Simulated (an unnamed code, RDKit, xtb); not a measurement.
# C4H5F3OS: which of the isomers drawn lies lowest?, part 2 of 2

A sample of isomers of C4H5F3OS is drawn. Aim: find which of them has the lowest free energy at 298.15 K, then its properties. The sample is small against all isomers, and the most stable one of this formula need not be in it.

xtb, the unnamed code and PySCF; isolated molecules. Earlier steps stand in the parts before.

## Step 7: Vibrations and thermal terms

The lowest few in one piece go on as finalists (c529d drops out). In this search the thermal terms come from GFN2-xTB at its own nearest minimum. The first, c717b:

File start.xyz:

```xyz
14
c717b
C     -0.115471     1.307527    -2.559358
C      0.738289     1.830237    -1.394007
C      0.917764     0.796996    -0.316534
C     -0.522752    -0.323297     1.283704
F     -1.809016    -0.223400     1.597991
F      0.200157    -0.074522     2.368867
F     -0.281061    -1.562551     0.872364
O     -0.300684     0.602482     0.290173
S      2.296566     0.018884     0.041854
H      0.358313     0.428987    -3.023500
H     -1.119552     1.018976    -2.215846
H     -0.224316     2.086108    -3.328946
H      0.249157     2.710507    -0.941744
H      1.734424     2.129383    -1.743099
```

The run is started by

```
$ xtb start.xyz --gfn 2 --ohess tight
```

Output, shortened:

```text
* xtb version 6.7.1
[...]
          :  # basis functions                  47          :
[...]
          :  # electrons                        54          :
[...]
          :  Hamiltonian                  GFN2-xTB          :
[...]
          :  net charge                          0          :
          :  unpaired electrons                  0          :
[...]
   *** convergence criteria satisfied after 11 iterations ***
[...]
   *** GEOMETRY OPTIMIZATION CONVERGED AFTER 21 ITERATIONS ***
[...]
   *** convergence criteria satisfied after 3 iterations ***
[...]
         ::                     SUMMARY                     ::
         :::::::::::::::::::::::::::::::::::::::::::::::::::::
         :: total energy             -32.630448620000 Eh    ::
         :: gradient norm              0.000104250958 Eh/a0 ::
         :: HOMO-LUMO gap              1.889579237580 eV    ::
         ::.................................................::
         :: SCC energy               -32.833519479662 Eh    ::
         :: -> isotropic ES            0.067521917235 Eh    ::
         :: -> anisotropic ES         -0.000185553785 Eh    ::
         :: -> anisotropic XC         -0.017025718658 Eh    ::
         :: -> dispersion             -0.010127162430 Eh    ::
         :: repulsion energy           0.203070859662 Eh    ::
         :: add. restraining           0.000000000000 Eh    ::
         :: total charge              -0.000000000000 e     ::
         :::::::::::::::::::::::::::::::::::::::::::::::::::::
[...]
        27        2.0000           -0.3945179             -10.7354 (HOMO)
        28                         -0.3250772              -8.8458 (LUMO)
[...]
molecular dipole:
                 x           y           z       tot (Debye)
 q only:       -0.141       1.029      -1.196
   full:       -0.329       1.089      -1.105       4.030
molecular quadrupole (traceless):
[...]
          | TOTAL ENERGY              -32.630448620000 Eh   |
          | TOTAL ENTHALPY            -32.530455934900 Eh   |
          | TOTAL FREE ENERGY         -32.576969695184 Eh   |
          | GRADIENT NORM               0.000104274675 Eh/α |
[...]
```

## Step 8: Thermal terms of the finalists

As xtb prints them, at 298.15 K, with its own treatment of low modes:

```csv
label,SMILES,spin,lowest mode (cm⁻¹),zero-point (kcal/mol),G − E (kcal/mol)
c717b,CCC(=S)OC(F)(F)F,singlet,34,56.1,33.6
c308b,O=C(CCS)C(F)(F)F,singlet,27,53.6,31.0
c667b,O=CCSCC(F)(F)F,singlet,35,54.7,32.1
c512a,CC(=O)CSC(F)(F)F,singlet,33,54.7,31.9
c760c,FCCC(=S)OC(F)F,singlet,31,56.1,33.4
```

## Step 9: The final energy

Single points at CCSD(T)/def2-SVP + MP2/def2-TZVPP - MP2/def2-SVP on the refined geometries decide the order.

c717b, CCSD(T)/def2-SVP:

File input.yaml:

```yaml
basis:
  gaussian:
    orbitals: def2-SVP
crystal:
  periodic: [false, false, false]
  atoms:
    - {symbol: C, position_ang: [-0.115471, 1.307527, -2.559358]}
    - {symbol: C, position_ang: [0.738289, 1.830237, -1.394007]}
    - {symbol: C, position_ang: [0.917764, 0.796996, -0.316534]}
    - {symbol: C, position_ang: [-0.522752, -0.323297, 1.283704]}
    - {symbol: F, position_ang: [-1.809016, -0.223400, 1.597991]}
    - {symbol: F, position_ang: [0.200157, -0.074522, 2.368867]}
    - {symbol: F, position_ang: [-0.281061, -1.562551, 0.872364]}
    - {symbol: O, position_ang: [-0.300684, 0.602482, 0.290173]}
    - {symbol: S, position_ang: [2.296566, 0.018884, 0.041854]}
    - {symbol: H, position_ang: [0.358313, 0.428987, -3.023500]}
    - {symbol: H, position_ang: [-1.119552, 1.018976, -2.215846]}
    - {symbol: H, position_ang: [-0.224316, 2.086108, -3.328946]}
    - {symbol: H, position_ang: [0.249157, 2.710507, -0.941744]}
    - {symbol: H, position_ang: [1.734424, 2.129383, -1.743099]}
total_charge: 0
correlation:
  method: ccsd_t
  frozen_orbitals: {C: 1, S: 5, O: 1, H: 0, F: 1}
```

The run is started by

```
$ dft run input.yaml --threads 4 --pin off --max-ram 7830MiB --events-out events.jsonl --progress --plain --runs-dir runs
```

Output, shortened:

```text
Warning: RAYON_NUM_THREADS=4 ignored (pool sized by the plan → 4); use --threads N
Functional definition: HF
  name "HF"
[...]
1526 factors; integrals over basis functions are off by at most 1.1e-3 eV
[...]
mean field -25158.40179481 eV, -924.5542129822 hartree, gradient 1.3e-6 eV, S^2 0.000000; 0 other end points of the search recorded, 0 dependent functions left out; unrestricted orbitals would lower it
13 core orbitals not correlated: weight in the atoms' cores, before any rotation towards them, 1.000 or more for the frozen orbitals, at most 0.000 for the correlated occupied ones
reference -25158.40179481 eV, -924.5542129822 hartree; 27, 27 occupied and 115, 115 virtual orbitals, 1526 factors
second order -38.12776341 eV of doubles, -0.00000000 eV of singles
cycle   1  -38.36487208 eV  change   -2.4e-1 eV  update   1.5e-1
[...]
cycle  10  -39.50189749 eV  change   -4.7e-5 eV  update   2.6e-5
perturbative correction -1.12544095 eV, -0.0413591919 hartree
Total energy: -25199.02913325 eV, -926.0472401316 hartree
```

It took 69 s on 4 threads of Arm Neoverse V1, shared host; peak memory 1.7 GiB.

## Step 10: c717b at MP2/def2-TZVPP

input.yaml: that of step 9 with these lines changed.

```diff
@@ -1,4 +1 @@
-basis:
-  gaussian:
-    orbitals: def2-SVP
 crystal:
@@ -20,5 +17,7 @@
     - {symbol: H, position_ang: [1.734424, 2.129383, -1.743099]}
-total_charge: 0
+basis:
+  gaussian:
+    orbitals: def2-TZVPP
 correlation:
-  method: ccsd_t
+  method: mp2
   frozen_orbitals: {C: 1, S: 5, O: 1, H: 0, F: 1}
```

The run is started by

```
$ dft run input.yaml --threads 4 --pin off --max-ram 7830MiB --events-out events.jsonl --progress --plain --runs-dir runs
```

Output:

```text
Warning: RAYON_NUM_THREADS=4 ignored (pool sized by the plan → 4); use --threads N
[... 2 set-up lines as earlier in the session ...]
  exchange = exact_x
  correlation = 0
2254 factors; integrals over basis functions are off by at most 8.8e-4 eV
mean field evaluation 1: about -25172.5748 eV, gradient 5.6e1 eV
mean field evaluation 2: about -25173.0151 eV, gradient 5.7e1 eV
mean field evaluation 4: about -25179.3614 eV, gradient 5.1e0 eV
mean field evaluation 8: about -25179.4631 eV, gradient 5.2e-1 eV
mean field evaluation 16: about -25179.4647 eV, gradient 2.5e-6 eV
mean field -25179.46466113 eV, -925.3282590424 hartree, gradient 2.5e-6 eV, S^2 0.000000; 0 other end points of the search recorded, 0 dependent functions left out; unrestricted orbitals would lower it
13 core orbitals not correlated: weight in the atoms' cores, before any rotation towards them, 1.000 or more for the frozen orbitals, at most 0.000 for the correlated occupied ones
reference -25179.46466113 eV, -925.3282590424 hartree; 27, 27 occupied and 320, 320 virtual orbitals, 2254 factors
second order -49.01983888 eV of doubles, -0.00000000 eV of singles
Total energy: -25228.48450001 eV, -927.1297048943 hartree
```

Run time: 14 s. Hardware: 4 threads of Arm Neoverse V1, shared host; peak memory 1.4 GiB.

## Step 11: c308b at CCSD(T)/def2-SVP

File input.yaml:

```yaml
crystal:
  periodic: [false, false, false]
  atoms:
    - {symbol: C, position_ang: [0.262768, 0.816546, 1.286251]}
    - {symbol: C, position_ang: [-0.591584, 1.634307, 0.349539]}
    - {symbol: C, position_ang: [-0.694940, 1.045237, -1.051469]}
    - {symbol: C, position_ang: [0.301465, 1.323511, 2.752923]}
    - {symbol: F, position_ang: [1.118775, 0.600176, 3.503514]}
    - {symbol: F, position_ang: [-0.932110, 1.272406, 3.282821]}
    - {symbol: F, position_ang: [0.708411, 2.605562, 2.782737]}
    - {symbol: O, position_ang: [0.896423, -0.159214, 0.979494]}
    - {symbol: S, position_ang: [-1.663135, -0.510017, -1.148203]}
    - {symbol: H, position_ang: [-1.586805, 1.755191, 0.809784]}
    - {symbol: H, position_ang: [-0.149060, 2.648087, 0.322022]}
    - {symbol: H, position_ang: [0.304429, 0.876442, -1.477036]}
    - {symbol: H, position_ang: [-1.221132, 1.750181, -1.710592]}
    - {symbol: H, position_ang: [-0.729760, -1.290455, -0.559298]}
basis:
  gaussian:
    orbitals: def2-SVP
correlation:
  method: ccsd_t
  frozen_orbitals: {C: 1, S: 5, O: 1, H: 0, F: 1}
```

The run is started by

```
$ dft run input.yaml --threads 4 --pin off --max-ram 7830MiB --events-out events.jsonl --progress --plain --runs-dir runs
```

Output, shortened:

```text
Warning: RAYON_NUM_THREADS=4 ignored (pool sized by the plan → 4); use --threads N
[... 2 set-up lines as earlier in the session ...]
[...]
1527 factors; integrals over basis functions are off by at most 1.3e-3 eV
[...]
mean field -25158.36305897 eV, -924.5527894663 hartree, gradient 2.7e-6 eV, S^2 0.000000; 0 other end points of the search recorded, 0 dependent functions left out
13 core orbitals not correlated: weight in the atoms' cores, before any rotation towards them, 1.000 or more for the frozen orbitals, at most 0.000 for the correlated occupied ones
reference -25158.36305897 eV, -924.5527894663 hartree; 27, 27 occupied and 115, 115 virtual orbitals, 1527 factors
second order -38.01956980 eV of doubles, -0.00000000 eV of singles
cycle   1  -38.35190911 eV  change   -3.3e-1 eV  update   1.4e-1
[...]
cycle   9  -39.48685205 eV  change   -2.5e-5 eV  update   2.9e-5
perturbative correction -1.08039603 eV, -0.0397038218 hartree
Total energy: -25198.93030705 eV, -926.0436083357 hartree
```

Wall time 67 s (4 threads of Arm Neoverse V1, shared host); peak memory 1.7 GiB.

For c717b the log finds that unrestricted Hartree-Fock orbitals lie lower, a sign to watch the closed-shell reference there.

## Step 12: Putting it together

Energies in kcal/mol from c308b; G adds the thermal terms to the CCSD(T)/def2-SVP + MP2/def2-TZVPP - MP2/def2-SVP energy. The columns left of the relaxed level are at the tight-binding geometries.

```csv
label,SMILES,spin,GFN2-xTB,HF/STO-3G,r2SCAN-D4/def2-SVP,B3LYP-D3(BJ)/def2-SVP,HF/def2-SVP,MP2/def2-SVP,CCSD(T)/def2-SVP + MP2/def2-TZVPP - MP2/def2-SVP,G,share at equilibrium,T1
c308b,O=C(CCS)C(F)(F)F,singlet,0.0,0.0,0.0,0.0,0.0,0.0,0.0,0.0,58.5 %,0.012
c667b,O=CCSCC(F)(F)F,singlet,1.2,-0.5,1.2,0.7,1.9,1.9,-0.8,0.3,35.5 %,0.013
c717b,CCC(=S)OC(F)(F)F,singlet,-17.8,-8.0,-3.4,-2.2,-0.9,-3.4,-0.9,1.7,3.6 %,0.014
c512a,CC(=O)CSC(F)(F)F,singlet,-2.3,-9.8,1.1,1.2,5.1,3.0,1.0,1.9,2.4 %,0.013
c760c,FCCC(=S)OC(F)F,singlet,-9.3,8.8,10.1,9.1,9.7,10.6,7.7,10.1,< 0.1 %,0.014
```

Lowest found: c308b, `O=C(CCS)C(F)(F)F`, a singlet. Bond lengths: C1–C2 1.509 Å, C2–C3 1.523 Å, C1–C4 1.552 Å, C4–F5 1.325 Å, C4–F6 1.344 Å, C4–F7 1.345 Å, C1–O8 1.203 Å, C3–S9 1.835 Å, C2–H10 1.103 Å, C2–H11 1.106 Å, C3–H12 1.099 Å, C3–H13 1.099 Å, S9–H14 1.352 Å. Some angles: C1–C2–C3 113.6°, C2–C1–C4 115.1°, C2–C1–O8 125.4°, C4–C1–O8 119.5°, C2–C3–S9 114.3°, C1–C4–F5 111.9°, C1–C4–F6 109.7°, C1–C4–F7 109.9°, F5–C4–F6 108.8°, F5–C4–F7 108.7°.

```xyz
14

C     0.2628    0.8165    1.2863
C    -0.5916    1.6343    0.3495
C    -0.6949    1.0452   -1.0515
C     0.3015    1.3235    2.7529
F     1.1188    0.6002    3.5035
F    -0.9321    1.2724    3.2828
F     0.7084    2.6056    2.7827
O     0.8964   -0.1592    0.9795
S    -1.6631   -0.5100   -1.1482
H    -1.5868    1.7552    0.8098
H    -0.1491    2.6481    0.3220
H     0.3044    0.8764   -1.4770
H    -1.2211    1.7502   -1.7106
H    -0.7298   -1.2905   -0.5593
```

## Step 13: What came out

The summary covers parts 1 to 2.

```
                                 quantity                                                                     value
                   lowest structure found                                                 O=C(CCS)C(F)(F)F, singlet
                            next finalist                         O=CCSCC(F)(F)F, singlet, 0.3 kcal/mol higher in G
share at equilibrium, among the finalists                                                                    58.5 %
                                   funnel  40 starts, 38 minima at GFN2-xTB, 18 screening runs, 6 relaxed, 5 ranked
```

What this shows: The lowest structure found is `O=C(CCS)C(F)(F)F`. Its margin of 0.3 kcal/mol is inside the likely error of CCSD(T)/def2-SVP + MP2/def2-TZVPP - MP2/def2-SVP with harmonic terms (about 1.5 kcal/mol), so the order of the first two is not settled. The thermal terms turn the order: in electronic energy alone `CCC(=S)OC(F)(F)F` is lowest. They come from GFN2-xTB, so the order rests on a rough term. With modes this soft, harmonic terms can't settle so small a difference. GFN2-xTB, r2SCAN-D4/def2-SVP, B3LYP-D3(BJ)/def2-SVP, HF/def2-SVP and MP2/def2-SVP favour the singlet CCC(=S)OC(F)(F)F; HF/STO-3G favours the singlet CC(=O)CSC(F)(F)F. 15 minima inside the window were never screened. The search is not exhaustive (a finite list of starts, one conformer a finalist), so a lower isomer can't be ruled out. Only 14 drawn patterns were tried, so whole families of isomers are missing, and the result ranks this sample alone. The lowest isomer need not be the one that is made and kept in a bottle, which depends on barriers.
